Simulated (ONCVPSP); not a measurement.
# Copper: generating and testing an ONCV potential

Aim: build the potential from the settings below, then test how well it stands in for the atom: other configurations, scattering, ghost states and the plane-wave cutoff that it needs.

Method: ONCVPSP 4.0.1.1 (patched build), PBE, scalar-relativistic.

## Step 1: Settings

Typed settings, in words:

```json
{
  "element": "copper (Cu, Z = 29)",
  "type": "optimised norm-conserving Vanderbilt (ONCV)",
  "frozen core": "[Ne] 3s2",
  "valence charge": "17",
  "reference configuration": "3p6 3d10 4s1",
  "partial waves": "4s: rc 2.30 bohr, ncon 3, nbas 6, qcut 2.9 1/bohr, 2 projectors, debl 1.2 Ha; 3p: rc 0.95 bohr, ncon 4, nbas 7, qcut 16.8 1/bohr, 2 projectors, debl 2.4 Ha; 3d: rc 0.90 bohr, ncon 3, nbas 7, qcut 18.4 1/bohr, 2 projectors, debl 2.8 Ha; f scattering state at 0.05 Ha: rc 2.35 bohr, ncon 4, nbas 8, qcut 4.1 1/bohr, 1 projector",
  "local potential": "polynomial inside 0.90 bohr (lpopt 5, dvloc0 0 Ha)",
  "core correction": "Teter function, fcfact 2, rcfact 1.75"
}
```

The nodes and maxima of the atom's own shells, from an earlier all-electron run, set the scale for the radii.

All-electron outer shells of the reference configuration (PBE, scalar-relativistic, ld1.x):

```
shell  level (eV)  outermost node (bohr)  outermost maximum (bohr)
   3s     -114.70                   0.29                      0.61
   3p      -72.14                   0.26                      0.62
   3d       -5.04                      –                      0.60
   4s       -4.61                   0.89                      2.27
   4p       -0.70                   0.97                      3.65
```

## Step 2: The generation run

Cu.dat reads:

```
# ATOM AND REFERENCE CONFIGURATION
# atsym  z   nc   nv     iexc    psfile
  Cu 29.00    4    3        4      upf
#
#   n    l    f
    1    0    2.00
    2    0    2.00
    2    1    6.00
    3    0    2.00
    3    1    6.00
    3    2   10.00
    4    0    1.00
#
# PSEUDOPOTENTIAL AND OPTIMIZATION
# lmax
    3
#
#   l,   rc,      ep,       ncon, nbas, qcut
    0    2.30    0.00    3    6    2.90
    1    0.95    0.00    4    7   16.80
    2    0.90    0.00    3    7   18.40
    3    2.35    0.05    4    8    4.10
#
# LOCAL POTENTIAL
# lloc, lpopt,  rc(5),   dvloc0
    4    5    0.90    0.00
#
# VANDERBILT-KLEINMAN-BYLANDER PROJECTORs
# l, nproj, debl
    0    2    1.20
    1    2    2.40
    2    2    2.80
    3    1    1.90
#
# MODEL CORE CHARGE
# icmod, fcfact, rcfact
    3    2.00    1.75
#
# LOG DERIVATIVE ANALYSIS
# epsh1, epsh2, depsh
   -4.00    5.00    0.02
#
# OUTPUT GRID
# rlmax, drl
    6.00    0.01
#
# TEST CONFIGURATIONS
# ncnf
    4
# nvcnf
#   n    l    f
    3
    3    1    6.00
    3    2   10.00
    4    0    0.00
#
    3
    3    1    6.00
    3    2    9.00
    4    0    0.00
#
    3
    3    1    6.00
    3    2    8.00
    4    0    0.00
#
    3
    3    1    6.00
    3    2    7.00
    4    0    0.00
#
```

Run with:

```console
$ oncvpsp.x < Cu.dat > Cu.out
```

The output, Cu.out (without the consistency checks and plot data):

```text
ONCVPSP  (Optimized Norm-Conservinng Vanderbilt PSeudopotential)
scalar-relativistic version 4.0.1.1, modified

#   n    l    f        energy (Ha)
    1    0    2.00    -3.2527452E+02
    2    0    2.00    -3.9045224E+01
    2    1    6.00    -3.3698282E+01
    3    0    2.00    -4.2152924E+00
    3    1    6.00    -2.6512387E+00
    3    2   10.00    -1.8516466E-01
    4    0    1.00    -1.6941097E-01

Reference configufation results
  iterations    31
  all-electron total energy (Ha)   -1.65484922D+03

Begin loop to  construct optimized pseudo wave functions
and semi-local pseudopoentials for all angular momenta

   Wellstate for l =  0  n =  5
     eigenvalue =   1.0306
     asymptotic potential =   1.5306
     half-point radius =  3.6042

Calculating optimized projector #   1

 for l=   0

    Fraction of norm inside rc  0.345082
    Optimizing pswf for qcut=   2.89 a_B^-1,  ecut=   4.18 Ha
    Residual kinetic energy error=  7.13D-04 Ha

    Energy error per electron        Cutoff
         Ha          eV             Ha
         0.01000     0.27211        2.08
         0.00100     0.02721        3.97
         0.00010     0.00272       15.00
         0.00001     0.00027       26.57

Calculating optimized projector #   2

 for l=   0

    Fraction of norm inside rc  0.273833
    Optimizing pswf for qcut=   2.89 a_B^-1,  ecut=   4.18 Ha
    Residual kinetic energy error=  1.27D-02 Ha

    Energy error per electron        Cutoff
         Ha          eV             Ha
         0.01000     0.27211        4.26
         0.00100     0.02721        8.20
         0.00010     0.00272       18.55
         0.00001     0.00027       23.62

WARNING wellstate: negative energy specified for n= 4 l=  1
WARNING scattering state with energy  0.25000000
WARNING will be used for the first projector

   Wellstate for l =  1  n =  4
     eigenvalue =   0.2500
     asymptotic potential =   0.7500
     half-point radius =  3.5422

Calculating optimized projector #   1

 for l=   1

    Fraction of norm inside rc  0.776135
    Optimizing pswf for qcut=  16.79 a_B^-1,  ecut= 141.00 Ha
    Residual kinetic energy error=  9.27D-08 Ha

    Energy error per electron        Cutoff
         Ha          eV             Ha
         0.01000     0.27211       34.13
         0.00100     0.02721       45.19
         0.00010     0.00272       85.59
         0.00001     0.00027      103.46

Calculating optimized projector #   2

 for l=   1

    Fraction of norm inside rc  0.033248
    Optimizing pswf for qcut=  16.79 a_B^-1,  ecut= 141.00 Ha
    Residual kinetic energy error=  2.52D-09 Ha

    Energy error per electron        Cutoff
         Ha          eV             Ha
         0.01000     0.27211       24.87
         0.00100     0.02721       34.94
         0.00010     0.00272       60.61
         0.00001     0.00027       90.68

   Wellstate for l =  2  n =  5
     eigenvalue =   2.6148
     asymptotic potential =   3.1148
     half-point radius =  3.0704

Calculating optimized projector #   1

 for l=   2

    Fraction of norm inside rc  0.527265
    Optimizing pswf for qcut=  18.42 a_B^-1,  ecut= 169.64 Ha
    Residual kinetic energy error=  1.28D-05 Ha

    Energy error per electron        Cutoff
         Ha          eV             Ha
         0.01000     0.27211       99.39
         0.00100     0.02721      120.67
         0.00010     0.00272      138.14
         0.00001     0.00027      261.30

Calculating optimized projector #   2

 for l=   2

    Fraction of norm inside rc  0.055635
    Optimizing pswf for qcut=  18.42 a_B^-1,  ecut= 169.64 Ha
    Residual kinetic energy error=  1.43D-07 Ha

    Energy error per electron        Cutoff
         Ha          eV             Ha
         0.01000     0.27211       87.29
         0.00100     0.02721      112.53
         0.00010     0.00272      132.29
         0.00001     0.00027      147.89

   Wellstate for l =  3  n =  4
     eigenvalue =   0.0500
     asymptotic potential =   0.5500
     half-point radius = 49.3832

Calculating optimized projector #   1

 for l=   3

    Fraction of norm inside rc  0.000002
    Optimizing pswf for qcut=   4.10 a_B^-1,  ecut=   8.41 Ha
    Residual kinetic energy error=  6.05D-09 Ha

    Energy error per electron        Cutoff
         Ha          eV             Ha
         0.01000     0.27211        0.01
         0.00100     0.02721        0.07
         0.00010     0.00272        0.19
         0.00001     0.00027        0.39

Construct Vanderbilt / Kleinmman-Bylander projectors

B matrix Hermiticity error, ll=   0
   1   2    5.6569E-05

  Orthonormal projector coefficients  8.4893E+00  6.8253E-01

B matrix Hermiticity error, ll=   1
   1   2    3.4324E-04

  Orthonormal projector coefficients  5.0098E+00 -1.0309E-01

B matrix Hermiticity error, ll=   2
   1   2   -3.2518E-04

  Orthonormal projector coefficients -2.0922E+01 -4.6288E+00

Model core correction analysis
  based on d2Exc/dn_idn_j

d2excae - all-electron derivatives

   -3.848482D-02   -2.725529D-02   -1.864240D-03
   -2.725551D-02   -2.460790D-02   -7.274296D-03
   -1.863896D-03   -7.272240D-03   -3.482237D-02

d2excps - pseudofunction derivatives with no core correction

   -4.312200D-02   -3.292182D-02   -1.866948D-03
   -3.292211D-02   -2.841999D-02   -7.408422D-03
   -1.866589D-03   -7.406311D-03   -3.461589D-02

rms 2nd derivative error    3.338897E-03

rmatch, rhocmatch    0.3563   75.3007

Teter function model core charge with specified parameters

d2excps - pseudofunction derivatives with core correction

   -3.973509D-02   -3.020781D-02   -1.844986D-03
   -3.020806D-02   -2.620362D-02   -7.390302D-03
   -1.844627D-03   -7.388191D-03   -3.461573D-02

rms 2nd derivative error    1.549722E-03

Pseudoatom total energy -150.104366

Diagnostic tests using Vanderbilt-Kleinman-Bylander pseudopotentials
  1 or more projectors used as specified by nproj input data

   l    rcore       rmatch      e in        delta e   norm test  slope test

   0   2.3034987   2.3734379  -0.1694110   0.0000196   1.0000527   1.0013391
   0   2.3034987   2.3734379   1.0305890   0.0000029   1.0001452   1.0001452

   1   0.9503571   0.9792120  -2.6512387  -0.0000546   1.0002253   1.0002565
   1   0.9503571   0.9792120   0.2500000  -0.0000645   1.0004491   1.0004491

   2   0.9005441   0.9278866  -0.1851647  -0.0000040   1.0001377   1.0001165
   2   0.9005441   0.9278866   2.6148353  -0.0000200   1.0004358   1.0004358

   3   2.3592822   2.4309151   0.0500000   0.0000033   1.0000005   1.0000005

 Testing for bound ghosts
   n   l    E NL Schr. Eq   E Basis Diag.   E Cutoff

       0                       -3.137895     23.55  WARNING - GHOST(-)
   1   0       -0.169391       -0.163839     23.55

   2   1       -2.651293       -2.650632    246.52

   3   2       -0.185169       -0.143635    317.66

 Testing for highly-localized positive-energy ghosts
       l    <radius>/rc     E Basis Diag.   E Cutoff

       3        0.421629        1.392577     52.22  WARNING - GHOST(+)

Test configuration 0

   n   l     f        eae           eps        diff
   1   0  2.0000 -325.27451999
   2   0  2.0000  -39.04522397
   2   1  6.0000  -33.69828223
   3   0  2.0000   -4.21529237
   3   1  6.0000   -2.65123870   -2.65129334   -5.46D-05
   3   2 10.0000   -0.18516466   -0.18516868   -4.01D-06
   4   0  1.0000   -0.16941097   -0.16939136    1.96D-05

    Total energies and differences
      AE_ref= -1.65484922D+03  AE_tst= -1.65484922D+03  dif=  0.00D+00
      PS_ref= -1.50104366D+02  PS_tst= -1.50104366D+02  dif= -5.97D-13
      PSP excitation error=  5.97D-13

Test configuration 1

   n   l     f        eae           eps        diff
   1   0  2.0000 -325.59186900
   2   0  2.0000  -39.35290449
   2   1  6.0000  -34.00678728
   3   0  2.0000   -4.53200588
   3   1  6.0000   -2.96913099   -2.96895016    1.81D-04
   3   2 10.0000   -0.50194273   -0.50225919   -3.16D-04

    Total energies and differences
      AE_ref= -1.65484922D+03  AE_tst= -1.65454971D+03  dif=  3.00D-01
      PS_ref= -1.50104366D+02  PS_tst= -1.49804623D+02  dif=  3.00D-01
      PSP excitation error= -2.30D-04

Test configuration 2

   n   l     f        eae           eps        diff
   1   0  2.0000 -326.21755518
   2   0  2.0000  -39.99094519
   2   1  6.0000  -34.64342349
   3   0  2.0000   -5.15541721
   3   1  6.0000   -3.58743895   -3.58797417   -5.35D-04
   3   2  9.0000   -1.08881248   -1.08915859   -3.46D-04

    Total energies and differences
      AE_ref= -1.65484922D+03  AE_tst= -1.65376575D+03  dif=  1.08D+00
      PS_ref= -1.50104366D+02  PS_tst= -1.49020327D+02  dif=  1.08D+00
      PSP excitation error= -5.70D-04

Test configuration 3

psatom: WARNING lschvkbb convergence error n,l,iter=   3   2   3
ea(ii),et,emin,emax -1.851687E-01 -2.036855E-01 -2.036855E-01 -2.036855E-01
run_config: WARNING for fully non-local PS atom, stg. 1
 WARNING no output for configuration 4

Test configuration 4

psatom: WARNING lschvkbb convergence error n,l,iter=   3   2   3
ea(ii),et,emin,emax -1.851687E-01 -2.036855E-01 -2.036855E-01 -2.036855E-01
run_config: WARNING for fully non-local PS atom, stg. 1
 WARNING no output for configuration 5
```

It took 5.4 s on 1 thread of Neoverse-N1, shared host.

The projector energies used in the p channel were -2.651, 0.250 Ha; the program set a typed value aside.

All-electron and pseudo partial waves u(r) = r·R(r), from the program's wave files:

| r (bohr) | 4s AE | 4s PS | 3p AE | 3p PS |
| --- | --- | --- | --- | --- |
| 0.118 | 0.1215 | 0.0207 | -0.6519 | 0.1166 |
| 0.235 | 0.0794 | 0.0427 | -0.1712 | 0.4172 |
| 0.353 | -0.1222 | 0.0676 | 0.5938 | 0.7880 |
| 0.470 | -0.2382 | 0.0957 | 1.0695 | 1.0843 |
| 0.588 | -0.2422 | 0.1277 | 1.2384 | 1.2228 |
| 0.705 | -0.1714 | 0.1631 | 1.2078 | 1.2014 |
| 0.822 | -0.0652 | 0.2016 | 1.0809 | 1.0800 |
| 0.940 | 0.0519 | 0.2430 | 0.9195 | 0.9193 |
| 1.058 | 0.1645 | 0.2863 | 0.7585 | 0.7583 |
| 1.175 | 0.2647 | 0.3307 | 0.6145 | 0.6143 |
| 1.292 | 0.3510 | 0.3759 | 0.4912 | 0.4911 |
| 1.410 | 0.4236 | 0.4215 | 0.3881 | 0.3880 |
| 1.528 | 0.4823 | 0.4661 | 0.3046 | 0.3046 |
| 1.645 | 0.5282 | 0.5079 | 0.2384 | 0.2383 |
| 1.763 | 0.5634 | 0.5456 | 0.1854 | 0.1854 |
| 1.880 | 0.5888 | 0.5768 | 0.1441 | 0.1441 |
| 1.998 | 0.6061 | 0.6001 | 0.1115 | 0.1115 |
| 2.115 | 0.6162 | 0.6145 | 0.0863 | 0.0863 |
| 2.232 | 0.6205 | 0.6203 | 0.0667 | 0.0667 |
| 2.350 | 0.6197 | 0.6197 | 0.0514 | 0.0514 |
| 2.468 | 0.6148 | 0.6147 | 0.0396 | 0.0395 |
| 2.585 | 0.6064 | 0.6064 | 0.0305 | 0.0305 |
| 2.702 | 0.5953 | 0.5952 | 0.0235 | 0.0235 |
| 2.820 | 0.5817 | 0.5817 | 0.0180 | 0.0180 |
| 2.938 | 0.5664 | 0.5664 | 0.0138 | 0.0138 |
| 3.055 | 0.5498 | 0.5497 | 0.0106 | 0.0106 |

Densities times 4π (e/bohr³); a dash where the program caps the true core:

| r (bohr) | pseudo valence | true core | model core |
| --- | --- | --- | --- |
| 0.118 | 8.249 | – | 134.4 |
| 0.353 | 73.15 | 79.43 | 52.82 |
| 0.588 | 55.69 | 11.16 | 6.575 |
| 0.822 | 22.45 | 3.599 | 0.09573 |
| 1.058 | 8.36 | 0.891 | 0.003026 |
| 1.292 | 3.346 | 0.2027 | 6.003e-05 |
| 1.528 | 1.493 | 0.04415 | 4.912e-06 |
| 1.763 | 0.7586 | 0.009608 | 7.984e-06 |
| 1.998 | 0.4299 | 0.002101 | 0 |
| 2.232 | 0.2625 | 0.0004657 | 0 |
| 2.468 | 0.1672 | 0.0001028 | 0 |
| 2.702 | 0.1105 | 2.312e-05 | 0 |
| 2.938 | 0.07442 | 5.197e-06 | 0 |

## Step 3: The configuration tests of the same run

2 tests gave no usable energy difference (3p6 3d8 4s0; 3p6 3d7 4s0).

The tests as a table, with energies relative to 3p6 3d10 4s1.

```csv
valence configuration,charge,ΔE all-electron (eV),error AE − PS (meV)
3p6 3d10 4s0,+1,8.150,-6.3
3p6 3d9 4s0,+2,29.483,-16
```

## Step 4: Does it scatter like the atom?

Taken from the files of the generation run. The phase is arctan(r·R′/R) of the radial function R, unwrapped, with energies in Ha. A pole is an energy at which the radial function vanishes at the test radius. The pseudo phase is shifted by a multiple of π to meet the all-electron one at the reference energy. Levels narrower than the energy grid can be missing from the poles. The last column is the largest difference on the grid between −0.5 and +0.5 Ha.

| channel | radius (bohr) | reference (Ha) | poles AE | poles PS | window around the reference with phases within 0.05 rad (Ha) | largest difference near zero (rad) |
| --- | --- | --- | --- | --- | --- | --- |
| s | 2.33 | -0.17 | 1.03 | -3.13, 1.03 | -3.1 to 2.7 | 0.000 |
| p | 0.96 | -2.65 | 0.15 | 0.15 | the whole range | 0.000 |
| d | 0.91 | -0.19 | 2.91 | 2.91 | the whole range | 0.000 |
| f | 2.39 | 0.05 | 2.99 | 1.39, 3.32 | below 1.3 | 0.000 |

Phases (rad) along the scan:

| E (Ha) | s AE | s PS | p AE | p PS |
| --- | --- | --- | --- | --- |
| -3.98 | 1.383 | 4.520 | -0.608 | -0.608 |
| -3.50 | 1.363 | 4.502 | -0.884 | -0.884 |
| -3.02 | 1.339 | 1.343 | -1.081 | -1.081 |
| -2.54 | 1.307 | 1.308 | -1.219 | -1.219 |
| -2.06 | 1.259 | 1.259 | -1.320 | -1.320 |
| -1.58 | 1.177 | 1.177 | -1.397 | -1.397 |
| -1.10 | 1.002 | 1.001 | -1.457 | -1.457 |
| -0.62 | 0.428 | 0.428 | -1.506 | -1.506 |
| -0.14 | -0.877 | -0.877 | -1.548 | -1.548 |
| 0.34 | -1.353 | -1.353 | -1.585 | -1.585 |
| 0.82 | -1.523 | -1.523 | -1.618 | -1.618 |
| 1.30 | -1.627 | -1.628 | -1.649 | -1.649 |
| 1.78 | -1.730 | -1.731 | -1.679 | -1.679 |
| 2.26 | -1.894 | -1.899 | -1.708 | -1.708 |
| 2.74 | -2.402 | -2.460 | -1.737 | -1.737 |
| 3.22 | -3.893 | -4.005 | -1.767 | -1.767 |
| 3.70 | -4.384 | -4.435 | -1.799 | -1.799 |
| 4.18 | -4.531 | -4.572 | -1.834 | -1.834 |
| 4.66 | -4.603 | -4.647 | -1.873 | -1.873 |

## Step 5: Convergence and ghost test

Read off the output, the cutoffs (Ha) at which the residual kinetic energy of the hardest occupied pseudo-wave falls to 1 and 0.1 mHa per electron: 121 Ha and 138 Ha.

The program's own ghost test: GHOST(-) flagged for s at -85.4 eV; GHOST(+) flagged for f at 37.9 eV.

Cutoff (Ha) at which the first wave of each channel reaches a given error (Ha per electron):

| error | s | p | d | f |
| --- | --- | --- | --- | --- |
| 1.0e-02 | 2.1 | 34.1 | 99.4 | 0.0 |
| 3.2e-03 | 3.1 | 38.8 | 110.3 | 0.0 |
| 1.0e-03 | 4.0 | 45.2 | 120.7 | 0.1 |
| 3.2e-04 | 7.1 | 74.1 | 129.8 | 0.1 |
| 1.0e-04 | 15.0 | 85.6 | 138.1 | 0.2 |
| 3.2e-05 | 17.9 | 95.4 | 148.7 | 0.3 |
| 1.0e-05 | 26.6 | 103.5 | 261.3 | 0.4 |

## Step 6: What came out

| quantity | value |
| --- | --- |
| cutoffs for 1 and 0.1 mHa per electron, occupied waves | 121 Ha and 138 Ha |
| bound ghosts | s at -85.39 eV |
| GHOST(+) flags | f at 38 eV |
| largest test error (AE − PS) | -16 meV, for 3p6 3d9 4s0 (2 tests unsolved) |
| largest phase difference near zero energy, channels read | 0.000 rad |
| rms error of d²Exc/dn², without and with the model core | 3.34 and 1.55 mHa |
| projector energies reset by the program | p: -2.651, 0.250 Ha |

It has a bound ghost (s), a state that the atom doesn't have, and that rules the file out. By total energies transferability is good where solved: the largest error is 16 meV on 29.5 eV, for 3p6 3d9 4s0. Atomic tests can pass in spite of a ghost, since they solve only for the levels asked. Of the tests 2 gave no usable energy difference, which is a warning in itself. It counts as very hard, with 121 Ha needed at the looser tolerance. At the looser tolerance the 3d wave is the slowest; 3p needs 45 Ha. Near zero energy the phases of the channels with partial waves agree within 0.001 rad. The program also flags highly localised states, GHOST(+) (f).
